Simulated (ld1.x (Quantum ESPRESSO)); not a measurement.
# Ni: generating and testing an ultrasoft potential

Task: generate the file, and judge it by its errors in other configurations, its logarithmic derivatives, its ghosts and its cutoff.

The numbers are computed with ld1.x (Quantum ESPRESSO) 7.5 (PBEsol, scalar-relativistic, spin-unpolarised reference atom).

### Step 1. Settings

The settings as typed:

```json
{"element": "nickel (Ni, Z = 28)", "type": "ultrasoft", "frozen core": "[Ne]", "valence charge": "18", "reference configuration": "3s2 3p6 3d8 4s2 4p0", "partial waves": "3s (bound): rcut 1.25, rcutus 1.35 bohr; 4s (bound): rcut 1.25, rcutus 1.35 bohr; 3p (bound): rcut 1.35, rcutus 1.45 bohr; 4p (bound, empty): rcut 1.35, rcutus 1.45 bohr; 3d (bound): rcut 1.10, rcutus 1.35 bohr; 3d channel at -0.3 Ry: rcut 1.10, rcutus 1.35 bohr", "local potential": "all-electron potential smoothed inside 1.05 bohr (lloc = -1)", "core correction": "a·sin(br)/r model core inside 1.05 bohr", "augmentation charge": "PSQ, radius 1.05 bohr"}
```

An earlier all-electron run gives the scale for the radii.

All-electron outer shells of the reference configuration (PBEsol, scalar-relativistic, ld1.x):

| shell | level (eV) | outermost node (bohr) | outermost maximum (bohr) |
| --- | --- | --- | --- |
| 2s | -980.86 | 0.07 | 0.21 |
| 2p | -844.17 | – | 0.16 |
| 3s | -110.78 | 0.30 | 0.64 |
| 3p | -71.25 | 0.27 | 0.65 |
| 3d | -8.90 | – | 0.63 |
| 4s | -5.66 | 0.92 | 2.24 |
| 4p | -1.19 | 1.00 | 3.14 |

### Step 2. Generation

The input, Ni.in:

```
 &input
   title='Ni', zed=28., rel=1, dft='PBESOL', iswitch=3,
   config='[Ar] 3d8 4s2 4p0',
   nld=3, rlderiv=1.60, eminld=-10.0, emaxld=5.0, deld=0.04
 /
 &inputp
   pseudotype=3, tm=.true., lloc=-1, rcloc=1.05,
   nlcc=.true., rcore=1.05,
   which_augfun='PSQ', rmatch_augfun=1.05,
   file_pseudopw='Ni.UPF', file_wfcaegen='ae.wfc', file_wfcncgen='nc.wfc', file_beta='beta', file_chi='chi', file_wfcusgen='us.wfc'
 /
6
3S  1  0   2.00   0.00  1.25  1.35  0.0
4S  2  0   2.00   0.00  1.25  1.35  0.0
3P  2  1   6.00   0.00  1.35  1.45  0.0
4P  3  1   0.00   0.00  1.35  1.45  0.0
3D  3  2   8.00   0.00  1.10  1.35  0.0
3D  3  2   0.00  -0.30  1.10  1.35  0.0
 &test
   configts(1)='3s2 3p6 3d8 4s2 4p0'
 /
```

Command:

```sh
ld1.x < Ni.in > Ni.out
```

The output, Ni.out (without the banner and most projector matrices):

```text
     Program LD1 v.7.5
     --------------------------- All-electron run ----------------------------

     Ni
     scalar relativistic calculation

     atomic number is 28.00
     dft =PBESOL   lsd =0 sic =0 latt =0  beta=0.20 tr2=1.0E-14
     Exchange-correlation= PBESOL
                           (   1   4  10   8   0   0   0)
     mesh =1195 r(mesh) =  98.77016 a.u. xmin = -7.00 dx = 0.01250
     1 Ry =  13.60569312 eV, c = 137.03599908

     n l     nl                  e(Ry)          e(Ha)          e(eV)
     1 0     1S 1( 2.00)      -603.0081      -301.5041     -8204.3437
     2 0     2S 1( 2.00)       -72.0919       -36.0459      -980.8602
     2 1     2P 1( 6.00)       -62.0452       -31.0226      -844.1684
     3 0     3S 1( 2.00)        -8.1420        -4.0710      -110.7772
     3 1     3P 1( 6.00)        -5.2371        -2.6186       -71.2545
     3 2     3D 1( 8.00)        -0.6542        -0.3271        -8.9004
     4 0     4S 1( 2.00)        -0.4162        -0.2081        -5.6621
     4 1     4P 1( 0.00)        -0.0876        -0.0438        -1.1922

     final scf error:  5.1E-15 reached in  39 iterations

     Etot =   -3038.473244 Ry,   -1519.236622 Ha,  -41340.534517 eV

     Ekin =    3080.334450 Ry,    1540.167225 Ha,   41910.085242 eV
     Encl =   -7295.645835 Ry,   -3647.822917 Ha,  -99262.318363 eV
     Eh   =    1300.641018 Ry,     650.320509 Ha,   17696.122551 eV
     Exc  =    -123.802877 Ry,     -61.901438 Ha,   -1684.423945 eV

     normalization and overlap integrals

     s(1S/1S) =  1.000000  <r> =   0.0541  <r2> =    0.0039  r(max) =   0.0353
     s(2S/2S) =  1.000000  <r> =   0.2451  <r2> =    0.0709  r(max) =   0.2055
     s(2P/2P) =  1.000000  <r> =   0.2154  <r2> =    0.0570  r(max) =   0.1641
     s(3S/3S) =  1.000000  <r> =   0.7406  <r2> =    0.6339  r(max) =   0.6410
     s(3P/3P) =  1.000000  <r> =   0.7790  <r2> =    0.7171  r(max) =   0.6491
     s(3D/3D) =  1.000000  <r> =   1.0113  <r2> =    1.3894  r(max) =   0.6252
     s(4S/4S) =  1.000000  <r> =   2.7945  <r2> =    9.1358  r(max) =   2.2374
     s(4P/4P) =  1.000000  <r> =   4.3319  <r2> =   22.9842  r(max) =   3.1355

     ------------------------ End of All-electron run ------------------------

     --------------------- Generating US pseudopotential ---------------------

      Generating local potential from pseudized AE potential:
      Matching radius rcloc =   1.0500

      Local pseudo, rcloc= 1.044 Estimated cut-off energy=    22.83 Ry

      Computing core charge for nlcc:

       r > 1.06 : true rho core
       r < 1.06 : rho core = a sin(br)/r    a=   0.00  b=   2.79

      Integrated core pseudo-charge :   0.00
      Wfc-us  3S rcutus= 1.340  Estimated cut-off energy=    30.75 Ry
      Wfc-us  4S rcutus= 1.340  Estimated cut-off energy=    63.37 Ry
      Wfc-us  3P rcutus= 1.445  Estimated cut-off energy=    41.09 Ry
      Wfc-us  4P rcutus= 1.445  Estimated cut-off energy=    77.83 Ry
      Wfc-us  3D rcutus= 1.340  Estimated cut-off energy=    64.55 Ry
      Wfc-us  3D rcutus= 1.340  Estimated cut-off energy=    67.27 Ry

     Q pseudized with Bessel functions
     Expected ecutrho=     370.0071 due to l1=  2   l2=  2

     ------------------- End of pseudopotential generation -------------------

     [... the all-electron block is printed once more ...]


     Computing logarithmic derivative in   1.60651
     Computing logarithmic derivative in   1.60651
     Computing the partial wave expansion
     R is outside the sphere for l=    0 j= 0.00
     R is outside the sphere for l=    0 j= 0.00
     R is outside the sphere for l=    1 j= 0.00
     R is outside the sphere for l=    1 j= 0.00
     R is outside the sphere for l=    2 j= 0.00
     R is outside the sphere for l=    2 j= 0.00

     ---------------------- Testing the pseudopotential ----------------------

     Ni
     scalar relativistic calculation

     atomic number is 28.00   valence charge is 18.00
     dft =PBESOL   lsd =0 sic =0 latt =0  beta=0.20 tr2=1.0E-14
     mesh =1195 r(mesh) =  98.77016 xmin = -7.00 dx = 0.01250

     n l     nl             e AE (Ry)        e PS (Ry)    De AE-PS (Ry)
     1 0     3S   1( 2.00)       -8.14198       -8.14192       -0.00005
     2 1     3P   1( 6.00)       -5.23711       -5.23706       -0.00005
     3 2     3D   1( 8.00)       -0.65417       -0.65414       -0.00003
     2 0     4S   1( 2.00)       -0.41616       -0.41615       -0.00001
     3 1     4P   1( 0.00)       -0.08762       -0.08763        0.00001

     eps = 1.1E-15  iter =  6

     Etot =   -3038.473244 Ry,   -1519.236622 Ha,  -41340.534517 eV
     Etotps =  -340.262879 Ry,    -170.131439 Ha,   -4629.512313 eV

     Ekin =      77.480885 Ry,      38.740442 Ha,    1054.181139 eV
     Encl =    -761.780902 Ry,    -380.890451 Ha,  -10364.557173 eV
     Ehrt =     296.615991 Ry,     148.307996 Ha,    4035.666150 eV
     Ecxc =     -32.522363 Ry,     -16.261182 Ha,    -442.489292 eV
     (Ecc =      -0.000140 Ry,      -0.000070 Ha,      -0.001898 eV)
     Epseu=      79.943510 Ry,      39.971755 Ha,    1087.686863 eV

     ---------------------- End of pseudopotential test ----------------------
```

Run time: 1.7 s. Hardware: 1 thread of Neoverse-V1, shared host. (Generation and the later configuration tests together.)

All-electron and pseudo partial waves u(r) = r·R(r), from the program's wave files:

```
r (bohr)    3s AE   3s PS   3d AE   3d PS
   0.072  -0.0212  0.2373  0.0441  0.0016
   0.145  -0.6577  0.4679  0.2036  0.0126
   0.217  -0.5594  0.6763  0.4103  0.0403
   0.290  -0.0766  0.8600  0.6087  0.0905
   0.362   0.4471  1.0077  0.7650  0.1626
   0.435   0.8688  1.1192  0.8767  0.2557
   0.507   1.1359  1.1893  0.9438  0.3609
   0.580   1.2694  1.2205  0.9757  0.4720
   0.652   1.2970  1.2140  0.9800  0.5762
   0.725   1.2536  1.1744  0.9648  0.6671
   0.798   1.1663  1.1074  0.9364  0.7359
   0.870   1.0578  1.0214  0.9001  0.7780
   0.942   0.9409  0.9225  0.8592  0.7942
   1.015   0.8232  0.8164  0.8152  0.7870
   1.088   0.7118  0.7105  0.7704  0.7615
   1.160   0.6113  0.6115  0.7267  0.7253
   1.232   0.5211  0.5214  0.6841  0.6842
   1.305   0.4406  0.4407  0.6425  0.6425
   1.378   0.3708  0.3708  0.6028  0.6028
   1.450   0.3115  0.3115  0.5657  0.5657
   1.522   0.2608  0.2608  0.5306  0.5306
   1.595   0.2172  0.2172  0.4972  0.4972
   1.668   0.1805  0.1805  0.4658  0.4658
   1.740   0.1500  0.1500  0.4368  0.4368
   1.812   0.1245  0.1245  0.4096  0.4096
   1.885   0.1029  0.1029  0.3839  0.3839
```

### Step 3. Testing the new file in other configurations

The input, Ni.test.in:

```
 &input
   title='Ni', zed=28., rel=1, dft='PBESOL', iswitch=2,
   config='[Ar] 3d8 4s2 4p0'
 /
 &test
   file_pseudo='Ni.UPF', nconf=8,
   configts(1)='3s2 3p6 3d8 4s2 4p0',
   configts(2)='3s2 3p6 3d8 4s1 4p0',
   configts(3)='3s2 3p6 3d8 4s0 4p0',
   configts(4)='3s2 3p6 3d7 4s0 4p0',
   configts(5)='3s2 3p6 3d9 4s1 4p0',
   configts(6)='3s2 3p6 3d6 4s0 4p0',
   configts(7)='3s2 3p6 3d8 4s0 4p2',
   configts(8)='3s2 3p6 3d9 4s0 4p0'
 /
```

Command:

```sh
ld1.x < Ni.test.in > Ni.test.out
```

Ni.test.out, the pseudopotential blocks:

```text
     ---------------------- Testing the pseudopotential ----------------------

     Ni
     scalar relativistic calculation

     atomic number is 28.00   valence charge is 18.00
     dft =PBESOL   lsd =0 sic =0 latt =0  beta=0.20 tr2=1.0E-14
     mesh =1195 r(mesh) =  98.77016 xmin = -7.00 dx = 0.01250

     n l     nl             e AE (Ry)        e PS (Ry)    De AE-PS (Ry)
     1 0     3S   1( 2.00)       -8.14198       -8.14192       -0.00005
     2 1     3P   1( 6.00)       -5.23711       -5.23706       -0.00005
     3 2     3D   1( 8.00)       -0.65417       -0.65414       -0.00003
     2 0     4S   1( 2.00)       -0.41616       -0.41615       -0.00001
     3 1     4P   1( 0.00)       -0.08762       -0.08763        0.00001

     eps = 5.9E-15  iter =  7

     Etot =   -3038.473244 Ry,   -1519.236622 Ha,  -41340.534517 eV
     Etotps =  -340.262881 Ry,    -170.131440 Ha,   -4629.512334 eV

     Ekin =      77.480883 Ry,      38.740442 Ha,    1054.181122 eV
     Encl =    -761.780902 Ry,    -380.890451 Ha,  -10364.557180 eV
     Ehrt =     296.615992 Ry,     148.307996 Ha,    4035.666157 eV
     Ecxc =     -32.522363 Ry,     -16.261182 Ha,    -442.489292 eV
     (Ecc =      -0.000140 Ry,      -0.000070 Ha,      -0.001898 eV)
     Epseu=      79.943510 Ry,      39.971755 Ha,    1087.686859 eV

     ---------------------- End of pseudopotential test ----------------------

     ---------------------- Testing the pseudopotential ----------------------

     Ni
     scalar relativistic calculation

     atomic number is 28.00   valence charge is 18.00
     dft =PBESOL   lsd =0 sic =0 latt =0  beta=0.20 tr2=1.0E-14
     mesh =1195 r(mesh) =  98.77016 xmin = -7.00 dx = 0.01250

     n l     nl             e AE (Ry)        e PS (Ry)    De AE-PS (Ry)
     1 0     3S   1( 2.00)       -8.81180       -8.81052       -0.00128
     2 1     3P   1( 6.00)       -5.90798       -5.90678       -0.00120
     3 2     3D   1( 8.00)       -1.31961       -1.31919       -0.00042
     2 0     4S   1( 1.00)       -0.96845       -0.96846        0.00002
     3 1     4P   1( 0.00)       -0.55314       -0.55783        0.00469

     eps = 8.3E-15  iter = 10

     Etot =   -3037.787020 Ry,   -1518.893510 Ha,  -41331.197968 eV
     Etotps =  -339.576582 Ry,    -169.788291 Ha,   -4620.174764 eV
     dEtot_ae =       0.686224 Ry
     dEtot_ps =       0.686299 Ry,   Delta E=      -0.000075 Ry

     Ekin =      75.866264 Ry,      37.933132 Ha,    1032.213106 eV
     Encl =    -749.910963 Ry,    -374.955481 Ha,  -10203.058426 eV
     Ehrt =     284.992735 Ry,     142.496367 Ha,    3877.523695 eV
     Ecxc =     -32.141891 Ry,     -16.070945 Ha,    -437.312700 eV
     (Ecc =      -0.000140 Ry,      -0.000070 Ha,      -0.001898 eV)
     Epseu=      81.617272 Ry,      40.808636 Ha,    1110.459561 eV

     ---------------------- End of pseudopotential test ----------------------

     ---------------------- Testing the pseudopotential ----------------------

     Ni
     scalar relativistic calculation

     atomic number is 28.00   valence charge is 18.00
     dft =PBESOL   lsd =0 sic =0 latt =0  beta=0.20 tr2=1.0E-14
     mesh =1195 r(mesh) =  98.77016 xmin = -7.00 dx = 0.01250

     n l     nl             e AE (Ry)        e PS (Ry)    De AE-PS (Ry)
     1 0     3S   1( 2.00)       -9.58546       -9.58248       -0.00298
     2 1     3P   1( 6.00)       -6.68239       -6.67955       -0.00284
     3 2     3D   1( 8.00)       -2.08291       -2.08195       -0.00096
     2 0     4S   1( 0.00)       -1.57641       -1.57637       -0.00004
     3 1     4P   1( 0.00)       -1.08772       -1.10674        0.01901  !

     eps = 9.2E-15  iter = 10

     Etot =   -3036.518386 Ry,   -1518.259193 Ha,  -41313.937317 eV
     Etotps =  -338.307825 Ry,    -169.153912 Ha,   -4602.912446 eV
     dEtot_ae =       1.954858 Ry
     dEtot_ps =       1.955056 Ry,   Delta E=      -0.000198 Ry

     Ekin =      72.861838 Ry,      36.430919 Ha,     991.335810 eV
     Encl =    -736.224470 Ry,    -368.112235 Ha,  -10016.844204 eV
     Ehrt =     272.285119 Ry,     136.142560 Ha,    3704.627773 eV
     Ecxc =     -31.757579 Ry,     -15.878790 Ha,    -432.083879 eV
     (Ecc =      -0.000140 Ry,      -0.000070 Ha,      -0.001898 eV)
     Epseu=      84.527267 Ry,      42.263633 Ha,    1150.052054 eV

     ---------------------- End of pseudopotential test ----------------------

     ---------------------- Testing the pseudopotential ----------------------

     Ni
     scalar relativistic calculation

     atomic number is 28.00   valence charge is 18.00
     dft =PBESOL   lsd =0 sic =0 latt =0  beta=0.20 tr2=1.0E-14
     mesh =1195 r(mesh) =  98.77016 xmin = -7.00 dx = 0.01250

     n l     nl             e AE (Ry)        e PS (Ry)    De AE-PS (Ry)
     1 0     3S   1( 2.00)      -11.04312      -11.05472        0.01160  !
     2 1     3P   1( 6.00)       -8.12347       -8.13332        0.00985  !
     3 2     3D   1( 7.00)       -3.45662       -3.46488        0.00827  !
     2 0     4S   1( 0.00)       -2.43992       -2.44017        0.00025
     3 1     4P   1( 0.00)       -1.84973       -1.89262        0.04289  !

     eps = 5.0E-15  iter = 11

     Etot =   -3033.766837 Ry,   -1516.883419 Ha,  -41276.500594 eV
     Etotps =  -335.553450 Ry,    -167.776725 Ha,   -4565.437263 eV
     dEtot_ae =       4.706407 Ry
     dEtot_ps =       4.709431 Ry,   Delta E=      -0.003024 Ry

     Ekin =      69.831214 Ry,      34.915607 Ha,     950.102066 eV
     Encl =    -708.350649 Ry,    -354.175325 Ha,   -9637.601560 eV
     Ehrt =     249.838833 Ry,     124.919416 Ha,    3399.230488 eV
     Ecxc =     -30.419491 Ry,     -15.209745 Ha,    -413.878259 eV
     (Ecc =      -0.000140 Ry,      -0.000070 Ha,      -0.001898 eV)
     Epseu=      83.546644 Ry,      41.773322 Ha,    1136.710002 eV

     ---------------------- End of pseudopotential test ----------------------

     ---------------------- Testing the pseudopotential ----------------------

     Ni
     scalar relativistic calculation

     atomic number is 28.00   valence charge is 18.00
     dft =PBESOL   lsd =0 sic =0 latt =0  beta=0.20 tr2=1.0E-14
     mesh =1195 r(mesh) =  98.77016 xmin = -7.00 dx = 0.01250

     n l     nl             e AE (Ry)        e PS (Ry)    De AE-PS (Ry)
     1 0     3S   1( 2.00)       -7.77052       -7.76630       -0.00422
     2 1     3P   1( 6.00)       -4.87533       -4.87121       -0.00412
     3 2     3D   1( 9.00)       -0.34286       -0.34183       -0.00103
     2 0     4S   1( 1.00)       -0.33024       -0.33082        0.00057
     3 1     4P   1( 0.00)       -0.05116       -0.05878        0.00762  !

     eps = 9.6E-15  iter =  9

     Etot =   -3038.591457 Ry,   -1519.295729 Ha,  -41342.142892 eV
     Etotps =  -340.379987 Ry,    -170.189993 Ha,   -4631.105648 eV
     dEtot_ae =      -0.118213 Ry
     dEtot_ps =      -0.117106 Ry,   Delta E=      -0.001107 Ry

     Ekin =      76.638795 Ry,      38.319398 Ha,    1042.723932 eV
     Encl =    -769.223568 Ry,    -384.611784 Ha,  -10465.819813 eV
     Ehrt =     302.496177 Ry,     151.248089 Ha,    4115.670155 eV
     Ecxc =     -33.024165 Ry,     -16.512082 Ha,    -449.316649 eV
     (Ecc =      -0.000140 Ry,      -0.000070 Ha,      -0.001898 eV)
     Epseu=      82.732773 Ry,      41.366387 Ha,    1125.636727 eV

     ---------------------- End of pseudopotential test ----------------------

     ---------------------- Testing the pseudopotential ----------------------

     Ni
     scalar relativistic calculation

     atomic number is 28.00   valence charge is 18.00
     dft =PBESOL   lsd =0 sic =0 latt =0  beta=0.20 tr2=1.0E-14
     mesh =1195 r(mesh) =  98.77016 xmin = -7.00 dx = 0.01250

     n l     nl             e AE (Ry)        e PS (Ry)    De AE-PS (Ry)
     1 0     3S   1( 2.00)      -12.69658      -12.74224        0.04566  !
     2 1     3P   1( 6.00)       -9.75639       -9.79214        0.03575  !
     3 2     3D   1( 6.00)       -5.02992       -5.06443        0.03451  !
     2 0     4S   1( 0.00)       -3.40905       -3.41278        0.00373
     3 1     4P   1( 0.00)       -2.72761       -2.85067        0.12306  !

     eps = 5.2E-15  iter =  9

     Etot =   -3029.539189 Ry,   -1514.769595 Ha,  -41218.980514 eV
     Etotps =  -331.306109 Ry,    -165.653055 Ha,   -4507.649253 eV
     dEtot_ae =       8.934054 Ry
     dEtot_ps =       8.956771 Ry,   Delta E=      -0.022717 Ry

     Ekin =      66.204363 Ry,      33.102181 Ha,     900.756242 eV
     Encl =    -675.695640 Ry,    -337.847820 Ha,   -9193.307524 eV
     Ehrt =     225.616251 Ry,     112.808125 Ha,    3069.665473 eV
     Ecxc =     -28.797614 Ry,     -14.398807 Ha,    -391.811496 eV
     (Ecc =      -0.000140 Ry,      -0.000070 Ha,      -0.001898 eV)
     Epseu=      81.366531 Ry,      40.683266 Ha,    1107.048051 eV

     ---------------------- End of pseudopotential test ----------------------
```

2 tests gave no usable energy difference (3s2 3p6 3d8 4s0 4p2; 3s2 3p6 3d9 4s0 4p0); the test run stopped with "negative rho".

The tests as a table, with energies relative to 3s2 3p6 3d8 4s2 4p0.

| valence configuration | charge | ΔE all-electron (eV) | error AE − PS (meV) |
| --- | --- | --- | --- |
| 3s2 3p6 3d8 4s1 4p0 | +1 | 9.337 | -1.0 |
| 3s2 3p6 3d8 4s0 4p0 | +2 | 26.597 | -2.7 |
| 3s2 3p6 3d7 4s0 4p0 | +3 | 64.034 | -41 |
| 3s2 3p6 3d9 4s1 4p0 | 0 | -1.608 | -15 |
| 3s2 3p6 3d6 4s0 4p0 | +4 | 121.554 | -309 |

### Step 4. Logarithmic derivatives

Taken from the files of the generation run. The phase is arctan(r·u′/u) with u = r·R, unwrapped, with energies in Ry. A pole is an energy at which the radial function vanishes at the test radius. The pseudo phase is shifted by a multiple of π to meet the all-electron one at the reference energy. Levels narrower than the energy grid can be missing from the poles. Left out: p, where the overlap operator is not positive , so their phases aren't trusted. The last column is the largest difference on the grid between −1 and +1 Ry.

| channel | radius (bohr) | reference (Ry) | poles AE | poles PS | window around the reference with phases within 0.05 rad (Ry) | largest difference near zero (rad) |
| --- | --- | --- | --- | --- | --- | --- |
| s | 1.61 | -0.42 | -7.90 | -7.90 | the whole range | 0.001 |
| d | 1.61 | -0.65 | 0.14 | 0.14 | the whole range | 0.000 |

Phases (rad) along the scan:

```
E (Ry)    s AE    s PS    d AE    d PS
-10.00   1.305   1.305   1.376   1.376
 -9.52   1.274   1.274   1.371   1.371
 -9.04   1.207   1.207   1.366   1.366
 -8.56   0.889   0.889   1.360   1.360
 -8.08  -1.427  -1.426   1.354   1.354
 -7.60  -1.666  -1.666   1.347   1.347
 -7.12  -1.728  -1.728   1.339   1.339
 -6.64  -1.761  -1.761   1.331   1.331
 -6.16  -1.784  -1.784   1.321   1.321
 -5.68  -1.804  -1.804   1.310   1.310
 -5.20  -1.823  -1.823   1.297   1.297
 -4.72  -1.842  -1.842   1.282   1.282
 -4.24  -1.862  -1.862   1.264   1.264
 -3.76  -1.884  -1.884   1.241   1.240
 -3.28  -1.909  -1.909   1.210   1.210
 -2.80  -1.938  -1.938   1.167   1.167
 -2.32  -1.973  -1.973   1.100   1.100
 -1.84  -2.016  -2.016   0.976   0.976
 -1.36  -2.070  -2.070   0.661   0.660
 -0.88  -2.140  -2.140  -0.407  -0.407
 -0.40  -2.235  -2.235  -1.292  -1.291
  0.08  -2.369  -2.369  -1.552  -1.552
  0.56  -2.562  -2.561  -1.670  -1.670
  1.04  -2.839  -2.838  -1.745  -1.746
  1.52  -3.199  -3.197  -1.805  -1.806
  2.00  -3.573  -3.570  -1.861  -1.862
  2.48  -3.876  -3.872  -1.920  -1.921
  2.96  -4.089  -4.085  -1.989  -1.991
  3.44  -4.237  -4.233  -2.075  -2.078
  3.92  -4.341  -4.337  -2.193  -2.197
  4.40  -4.417  -4.413  -2.363  -2.371
  4.88  -4.475  -4.471  -2.623  -2.635
```

### Step 5. Cutoff and ghost test in a Bessel basis

This step uses the generator's waves and projectors in a separate script. Basis: spherical Bessel functions vanishing at 20 bohr, q² up to the cutoff; potential fixed at the reference.

No cutoffs are read. The overlap operator is not positive in p (lowest eigenvalue -13.168), so the test is not defined there. The ghost test is not conclusive.

### Step 6. What came out

```
                                                quantity                                                 value
                                                 cutoffs                                        not determined
                                            bound ghosts                                        not determined
                            largest test error (AE − PS)  -309 meV, for 3s2 3p6 3d6 4s0 4p0 (2 tests unsolved)
largest phase difference near zero energy, channels read                                             0.001 rad
         lowest eigenvalue of the overlap (Bessel basis)                                           -13.168 (p)
               density cutoff estimated by the generator                                                370 Ry
```

What this shows: The overlap operator is not positive definite in p, so a plane-wave run would break down once the basis is large enough. The worst unpolarised test, 3s2 3p6 3d6 4s0 4p0, is off by 309 meV on 121.6 eV; by total energies transferability rates as fair for so large an energy. That test lies far up in energy; among those under 40 eV, nearer to bonding, the largest error is 15 meV. The test run broke off, so later configurations gave nothing; the verdict rests on few tests. No cutoffs are read. Ghosts could not be judged. Near zero energy the phases of the channels with partial waves that could be evaluated agree within 0.001 rad. All of this concerns the isolated atom, not yet a solid.
